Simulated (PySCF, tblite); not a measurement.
# SiH₂F₂: metal-cation adducts, part 3 of 3

tblite 0.8.0 and PySCF 2.14.0. Atoms count from 0. The steps go on from the part before.

### 24 Single point (AgF₂H₂Si+): wB97X-D3(BJ)/def2-TZVPD

Geometry: PBE0-D3(BJ)/def2-SVP.

Job settings and geometry (Å):

```
{"job": {"kind": "sp", "xc": "wB97X", "basis": "def2-TZVPD", "d3": "d3bj", "grid": 2}, "charge": 1, "multiplicity": 1}
F     -1.710348    -0.157394    -0.334455
Si    -0.127178     0.169163     0.023330
F      0.395715    -1.382006    -0.207658
H     -0.012406     0.516226     1.447290
H      0.439286     1.035440    -1.020686
Ag    -1.669539    -2.534775    -0.827043
```

Standard output:

```text
coarse grid: 30168 points
cycle   1  E = -634.6956912392  dE = -8.046e+00  |g| = 3.252e+00  |ddm| = 7.399e+00
cycle   2  E = -596.0849365007  dE =  3.861e+01  |g| = 7.492e+00  |ddm| = 1.086e+01
cycle   3  E = -635.5787187439  dE = -3.949e+01  |g| = 1.889e+00  |ddm| = 1.037e+01
cycle   4  E = -637.3142398983  dE = -1.736e+00  |g| = 8.566e-01  |ddm| = 5.960e+00
cycle   5  E = -637.4059581465  dE = -9.172e-02  |g| = 1.916e-01  |ddm| = 5.080e-01
cycle   6  E = -637.4127560468  dE = -6.798e-03  |g| = 1.413e-01  |ddm| = 1.644e-01
cycle   7  E = -637.4154749040  dE = -2.719e-03  |g| = 6.306e-02  |ddm| = 5.506e-02
cycle   8  E = -637.4167173352  dE = -1.242e-03  |g| = 1.175e-02  |ddm| = 6.357e-02
cycle   9  E = -637.4167731267  dE = -5.579e-05  |g| = 2.814e-03  |ddm| = 1.464e-02
cycle  10  E = -637.4167758636  dE = -2.737e-06  |g| = 6.704e-04  |ddm| = 4.141e-03
final grid: 60320 points
cycle  11  E = -637.4167004899  dE = -1.105e-06  |g| = 6.206e-04  |ddm| = 1.852e-03
cycle  12  E = -637.4167004988  dE = -8.946e-09  |g| = 5.891e-04  |ddm| = 5.313e-04
cycle  13  E = -637.4167005422  dE = -4.332e-08  |g| = 6.358e-05  |ddm| = 2.588e-04
cycle  14  E = -637.4167005430  dE = -8.264e-10  |g| = 3.333e-05  |ddm| = 5.553e-05
converged SCF energy = -637.4167005430
```

Run time: 5.9 s. Hardware: 1 thread of Arm Neoverse V2, shared host; peak memory 0.68 GiB.

### 25 Single point (Ag+): wB97X-D3(BJ)/def2-TZVPD

Geometry: atom.

Job settings and geometry (Å):

```
{"job": {"kind": "sp", "xc": "wB97X", "basis": "def2-TZVPD", "d3": "d3bj", "grid": 2}, "charge": 1, "multiplicity": 1}
Ag     0.000000     0.000000     0.000000
```

Standard output:

```text
coarse grid: 8208 points
cycle   1  E = -145.8840528231  dE = -9.849e+00  |g| = 2.554e+00  |ddm| = 4.711e+00
cycle   2  E = -145.6683759151  dE =  2.157e-01  |g| = 2.965e+00  |ddm| = 2.458e+00
cycle   3  E = -146.7393553904  dE = -1.071e+00  |g| = 6.780e-02  |ddm| = 1.263e+00
cycle   4  E = -146.7400408414  dE = -6.855e-04  |g| = 7.189e-03  |ddm| = 3.498e-02
cycle   5  E = -146.7400461487  dE = -5.307e-06  |g| = 4.851e-04  |ddm| = 4.336e-03
final grid: 14440 points
cycle   6  E = -146.7400349842  dE = -3.457e-09  |g| = 4.476e-04  |ddm| = 4.134e-04
cycle   7  E = -146.7400349868  dE = -2.550e-09  |g| = 4.237e-04  |ddm| = 3.904e-04
cycle   8  E = -146.7400350080  dE = -2.119e-08  |g| = 5.519e-07  |ddm| = 1.898e-04
cycle   9  E = -146.7400350080  dE = -1.705e-13  |g| = 3.022e-09  |ddm| = 3.608e-07
converged SCF energy = -146.7400350080
```

Run time: 0.21 s. Hardware: 1 thread of Arm Neoverse V2, shared host.

### 26 Single point (CuF2H2Si+): wB97X-D3(BJ)/def2-TZVPD

Geometry: PBE0-D3(BJ)/def2-SVP.

Job settings and geometry (Å):

```
{"job": {"kind": "sp", "xc": "wB97X", "basis": "def2-TZVPD", "d3": "d3bj", "grid": 2}, "charge": 1, "multiplicity": 1}
F     -1.655629    -0.610216    -0.540572
Si    -0.319723     0.237131    -0.033088
F      0.621658    -1.129988     0.052026
H     -0.555656     0.756278     1.320711
H      0.159748     1.095773    -1.124046
Cu    -0.832689    -2.616885    -0.560539
```

Standard output:

```text
coarse grid: 29400 points
cycle   1  E = -2130.4951925258  dE =  2.000e-01  |g| = 1.988e+00  |ddm| = 1.967e+00
cycle   2  E = -2130.0134279770  dE =  4.818e-01  |g| = 3.383e+00  |ddm| = 1.373e+00
cycle   3  E = -2130.8491045777  dE = -8.357e-01  |g| = 1.997e-01  |ddm| = 7.837e-01
cycle   4  E = -2130.8533712569  dE = -4.267e-03  |g| = 8.108e-02  |ddm| = 1.249e-01
cycle   5  E = -2130.8541327677  dE = -7.615e-04  |g| = 1.504e-02  |ddm| = 3.383e-02
cycle   6  E = -2130.8541940264  dE = -6.126e-05  |g| = 3.716e-03  |ddm| = 1.712e-02
cycle   7  E = -2130.8542050644  dE = -1.104e-05  |g| = 1.818e-03  |ddm| = 7.670e-03
cycle   8  E = -2130.8542100200  dE = -4.956e-06  |g| = 7.582e-04  |ddm| = 6.664e-03
final grid: 58920 points
cycle   9  E = -2130.8543394762  dE = -1.448e-06  |g| = 6.273e-04  |ddm| = 2.832e-03
cycle  10  E = -2130.8543398654  dE = -3.891e-07  |g| = 8.596e-04  |ddm| = 1.680e-03
cycle  11  E = -2130.8543399879  dE = -1.226e-07  |g| = 2.840e-04  |ddm| = 4.457e-04
cycle  12  E = -2130.8543402046  dE = -2.167e-07  |g| = 2.125e-04  |ddm| = 1.681e-03
cycle  13  E = -2130.8543402543  dE = -4.967e-08  |g| = 5.721e-05  |ddm| = 9.138e-04
cycle  14  E = -2130.8543402590  dE = -4.686e-09  |g| = 9.608e-06  |ddm| = 3.529e-04
converged SCF energy = -2130.8543402590
```

It took 6.8 s on 1 thread of Arm Neoverse V2, shared host; peak memory 0.69 GiB.

### 27 Single point (Cu+): wB97X-D3(BJ)/def2-TZVPD

Geometry: atom.

Job settings and geometry (Å):

```
{"job": {"kind": "sp", "xc": "wB97X", "basis": "def2-TZVPD", "d3": "d3bj", "grid": 2}, "charge": 1, "multiplicity": 1}
Cu     0.000000     0.000000     0.000000
```

Standard output:

```text
coarse grid: 7440 points
cycle   1  E = -1639.9030730122  dE =  1.017e-01  |g| = 1.821e+00  |ddm| = 9.666e-01
cycle   2  E = -1639.4771009925  dE =  4.260e-01  |g| = 3.163e+00  |ddm| = 1.080e+00
cycle   3  E = -1640.1633221688  dE = -6.862e-01  |g| = 2.172e-01  |ddm| = 6.571e-01
cycle   4  E = -1640.1670911706  dE = -3.769e-03  |g| = 5.827e-03  |ddm| = 6.009e-02
cycle   5  E = -1640.1671066541  dE = -1.548e-05  |g| = 6.123e-04  |ddm| = 9.196e-03
cycle   6  E = -1640.1671069248  dE = -2.707e-07  |g| = 1.828e-04  |ddm| = 1.317e-03
final grid: 13040 points
cycle   7  E = -1640.1671034177  dE =  4.197e-09  |g| = 3.063e-04  |ddm| = 1.076e-04
cycle   8  E = -1640.1671034013  dE =  1.647e-08  |g| = 5.797e-04  |ddm| = 1.886e-04
cycle   9  E = -1640.1671034242  dE = -2.291e-08  |g| = 1.182e-06  |ddm| = 1.232e-04
cycle  10  E = -1640.1671034242  dE =  9.095e-13  |g| = 7.620e-08  |ddm| = 2.092e-06
converged SCF energy = -1640.1671034242
```

It took 0.25 s on 1 thread of Arm Neoverse V2, shared host.

### 28 Single point (F₂H₂LiSi+): wB97X-D3(BJ)/def2-TZVPD

Geometry: PBE0-D3(BJ)/def2-SVP.

Job settings and geometry (Å):

```
{"job": {"kind": "sp", "xc": "wB97X", "basis": "def2-TZVPD", "d3": "d3bj", "grid": 2}, "charge": 1, "multiplicity": 1}
F     -1.333267    -0.833689    -0.349005
Si     0.051108     0.094856    -0.000145
F      1.196851    -1.016271    -0.075517
H     -0.163446     0.575116     1.373915
H      0.142163     1.058105    -1.108061
Li    -2.447282    -2.120181    -0.715614
```

Standard output:

```text
coarse grid: 6112 points
cycle   1  E = -497.8742739172  dE =  1.963e-01  |g| = 7.338e-01  |ddm| = 1.766e+00
cycle   2  E = -497.8768284183  dE = -2.555e-03  |g| = 8.304e-01  |ddm| = 7.324e-01
cycle   3  E = -497.9682859871  dE = -9.146e-02  |g| = 4.361e-02  |ddm| = 3.425e-01
cycle   4  E = -497.9686788518  dE = -3.929e-04  |g| = 1.685e-02  |ddm| = 5.360e-02
cycle   5  E = -497.9687260758  dE = -4.722e-05  |g| = 8.232e-03  |ddm| = 1.631e-02
cycle   6  E = -497.9687356279  dE = -9.552e-06  |g| = 1.518e-03  |ddm| = 4.208e-03
final grid: 56728 points
cycle   7  E = -497.9717041451  dE = -2.758e-04  |g| = 1.325e-02  |ddm| = 5.425e-02
cycle   8  E = -497.9717030610  dE =  1.084e-06  |g| = 1.361e-02  |ddm| = 9.156e-03
cycle   9  E = -497.9717261335  dE = -2.307e-05  |g| = 5.492e-04  |ddm| = 4.768e-03
cycle  10  E = -497.9717261937  dE = -6.017e-08  |g| = 1.213e-04  |ddm| = 4.040e-04
cycle  11  E = -497.9717261959  dE = -2.195e-09  |g| = 3.869e-05  |ddm| = 9.205e-05
converged SCF energy = -497.9717261959
```

Wall time 2.5 s (1 thread of Arm Neoverse V2, shared host); peak memory 0.58 GiB.

### 29 Single point (Li+): wB97X-D3(BJ)/def2-TZVPD

Geometry: atom.

Job settings and geometry (Å):

```
{"job": {"kind": "sp", "xc": "wB97X", "basis": "def2-TZVPD", "d3": "d3bj", "grid": 2}, "charge": 1, "multiplicity": 1}
Li     0.000000     0.000000     0.000000
```

Standard output:

```text
coarse grid: 1080 points
cycle   1  E = -7.2874972946  dE =  1.540e-01  |g| = 2.056e-02  |ddm| = 6.528e-01
cycle   2  E = -7.2875264556  dE = -2.916e-05  |g| = 2.064e-03  |ddm| = 5.716e-03
cycle   3  E = -7.2875267093  dE = -2.538e-07  |g| = 5.540e-05  |ddm| = 5.954e-04
final grid: 10848 points
cycle   4  E = -7.2878803932  dE = -2.973e-07  |g| = 2.101e-04  |ddm| = 1.080e-03
cycle   5  E = -7.2878803950  dE = -1.788e-09  |g| = 1.228e-05  |ddm| = 3.298e-05
converged SCF energy = -7.2878803950
```

Wall time 0.05 s (1 thread of Arm Neoverse V2, shared host).

### 30 Metal-cation adducts: wB97X-D3(BJ)/def2-TZVPD

This step combines the energies above: geometries from PBE0-D3(BJ)/def2-SVP, zero-point and thermal terms from PBE0-D3(BJ)/def2-SVP.

Job settings and geometry (Å):

```
{"job": {"kind": "mc", "partners": ["Ag+", "Cu+", "Li+"], "geom": {"xc": "PBE0", "basis": "def2-SVP", "d3": "d3bj", "grid": 1}, "hess": 1, "level": {"xc": "wB97X", "basis": "def2-TZVPD", "d3": "d3bj", "grid": 2}}, "charge": 0, "multiplicity": 1}
F     -1.152565    -1.029749    -0.300449
Si    -0.004585     0.059833     0.001753
F      1.407393    -0.716295     0.031333
H     -0.251743     0.646474     1.338511
H      0.019584     1.041385    -1.106524
```

Output (the driver's rows laid out field by field):

```text
metal-cation adducts, wB97X-D3(BJ)/def2-TZVPD // PBE0-D3(BJ)/def2-SVP

row 1
  formula                 AgF2H2Si
  charge                  1
  multiplicity            1
  smiles                  F[SiH2]F.[Ag+]
  kept                    yes
  pieces                  2
  point_group             C2v
  partner                 Ag+
  start_atom              0
  nearest                 0 F 2.428
  parent_bonds_kept       yes
  electronic              89.6
  enthalpy                89.19
  free_energy             58.62

row 2
  formula                 CuF2H2Si
  charge                  1
  multiplicity            1
  smiles                  F[SiH2]F.[Cu+]
  kept                    yes
  pieces                  2
  point_group             C2v
  partner                 Cu+
  start_atom              0
  nearest                 2 F 2.168
  parent_bonds_kept       yes
  electronic              117.36
  enthalpy                116.9
  free_energy             85.29
  partner_charge          0.89

row 3
  formula                 F2H2LiSi
  charge                  1
  multiplicity            1
  smiles                  F[SiH2]F.[Li+]
  kept                    yes
  pieces                  1
  point_group             Cs
  partner                 Li+
  start_atom              0
  bound_to                0 F 1.741
  nearest                 0 F 1.741
  parent_bonds_kept       yes
  electronic              108.46
  enthalpy                106.51
  free_energy             79.68
  partner_charge          0.949
```

It took 18 s on 1 thread of Arm Neoverse V2, shared host.

Energy given off on binding (kJ/mol, gas phase, 298 K for the thermal columns):

| partner | nearest atom | electronic | enthalpy | free energy |
| --- | --- | --- | --- | --- |
| Ag+ | F0, 2.43 Å | 89.6 | 89.2 | 58.6 |
| Cu+ | F2, 2.17 Å | 117.4 | 116.9 | 85.3 |
| Li+ | F0, 1.74 Å | 108.5 | 106.5 | 79.7 |

### 31 What came out

What follows sums up all 3 parts.

```
                                             quantity                  value
            strongest single infrared mode (GFN2-xTB)  2436 cm⁻¹, 321 km/mol
                         zero-point energy (GFN2-xTB)          13.5 kcal/mol
                                          point group                    C2v
                 rotational constants (main isotopes)  23.74, 7.50, 6.13 GHz
                surface potential, least and greatest     -0.76 V and 1.96 V
 binding enthalpy (−ΔH), Ag+ (wB97X-D3(BJ)/def2-TZVP)            88.8 kJ/mol
 binding enthalpy (−ΔH), Cu+ (wB97X-D3(BJ)/def2-TZVP)           116.1 kJ/mol
 binding enthalpy (−ΔH), Li+ (wB97X-D3(BJ)/def2-TZVP)           106.7 kJ/mol
binding enthalpy (−ΔH), Ag+ (wB97X-D3(BJ)/def2-TZVPD)            89.2 kJ/mol
binding enthalpy (−ΔH), Cu+ (wB97X-D3(BJ)/def2-TZVPD)           116.9 kJ/mol
```

What this shows: No mode is imaginary among the 9: a minimum at this level. The strongest single mode, at 2436 cm⁻¹, moves mainly H4 and H3. GFN2-xTB is a fitted tight-binding method: band positions and strengths are rough. Its intensities can rank the bands wrongly. Relaxing lowered the energy by 0.091 eV in 10 steps; the close pair that moved most is Si1–H4, from 1.443 to 1.481 Å (PBE0/def2-SVP). Steps that list no spin-orbit terms leave them out, which matters at and beside the heavy atoms. At wB97X-D3(BJ)/def2-TZVP the binding enthalpy (−ΔH) runs from 88.8 kJ/mol (Ag+) to 116.1 kJ/mol (Cu+). At wB97X-D3(BJ)/def2-TZVPD the binding enthalpy (−ΔH) runs from 89.2 kJ/mol (Ag+) to 116.9 kJ/mol (Cu+).
